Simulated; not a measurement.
# InGaBi2: the cost of one run

Method: DFT LDA, scalar-relativistic, plane waves, PAW.

1 further run of the same task is left out (set aside as unsound or not needed).

## 1. Starting point

It takes space group P-4m2 (No. 115, tetragonal). Conventional cell: a = 3.115 Å, b = 3.115 Å, c = 4.384 Å, α = 90.00°, β = 90.00°, γ = 90.00°. Around Al (site symmetry -4m2) lie 4 N at 1.88 Å. Ga (site symmetry -4m2) has 4 N at 1.93 Å as nearest neighbours. Around N (site symmetry 2mm) lie 2 Al at 1.88 Å and 2 Ga at 1.93 Å.

Coordinates:

```
Al Ga N
1.0
     3.11529    0.00000    0.00000
     0.00000    3.11529    0.00000
     0.00000    0.00000    4.38433
Al Ga N
1 1 2
Direct
  0.50000 0.50000 0.50000
  0.00000 0.00000 0.00000
  0.50000 0.00000 0.74005
  0.00000 0.50000 0.25995
```

It goes back to an entry of the Materials Project, which need not be the stable form.

It is the result of an earlier relaxation at this level (volume 10.64 Å³/atom; gap on the mesh: 3.05 eV).

## 2. The substitution Al → In, N → Bi

InGaBi2 starts from the relaxed positions of AlGaN2, with all lengths scaled by 1.280, a guess from tabulated radii.

## 3. A first look at the start (InGaBi2)

File input.yaml:

```yaml
crystal:
  lattice:
    - [3.986022502, 0.0, 0.0]
    - [0.0, 3.986022502, 0.0]
    - [0.0, 0.0, 5.6097694347]
  atoms:
    - { symbol: In, position: [0.5, 0.5, 0.5] }
    - { symbol: Ga, position: [0.0, 0.0, 0.0] }
    - { symbol: Bi, position: [0.5, 0.0, 0.7400513253] }
    - { symbol: Bi, position: [0.0, 0.5, 0.2599486747] }
basis:
  ecutwfc: 420
kpoints:
  mp_grid: { grid: [4, 4, 4] }
hamiltonian:
  xc: lda
scf:
  occupations: { method: gaussian, width: 0.1 }
output:
  forces: true
  stress: true
  eigenvalues: true
```

Started as:

```sh
dft run input.yaml --threads 1 --pin off --max-ram 2560MiB --backend cpu --events-out ev --progress --plain --runs-dir out
```

What time and memory should one allow on 1 thread of Arm Neoverse V1, shared host?

About 5.4 s, with a peak of 0.33 GiB.
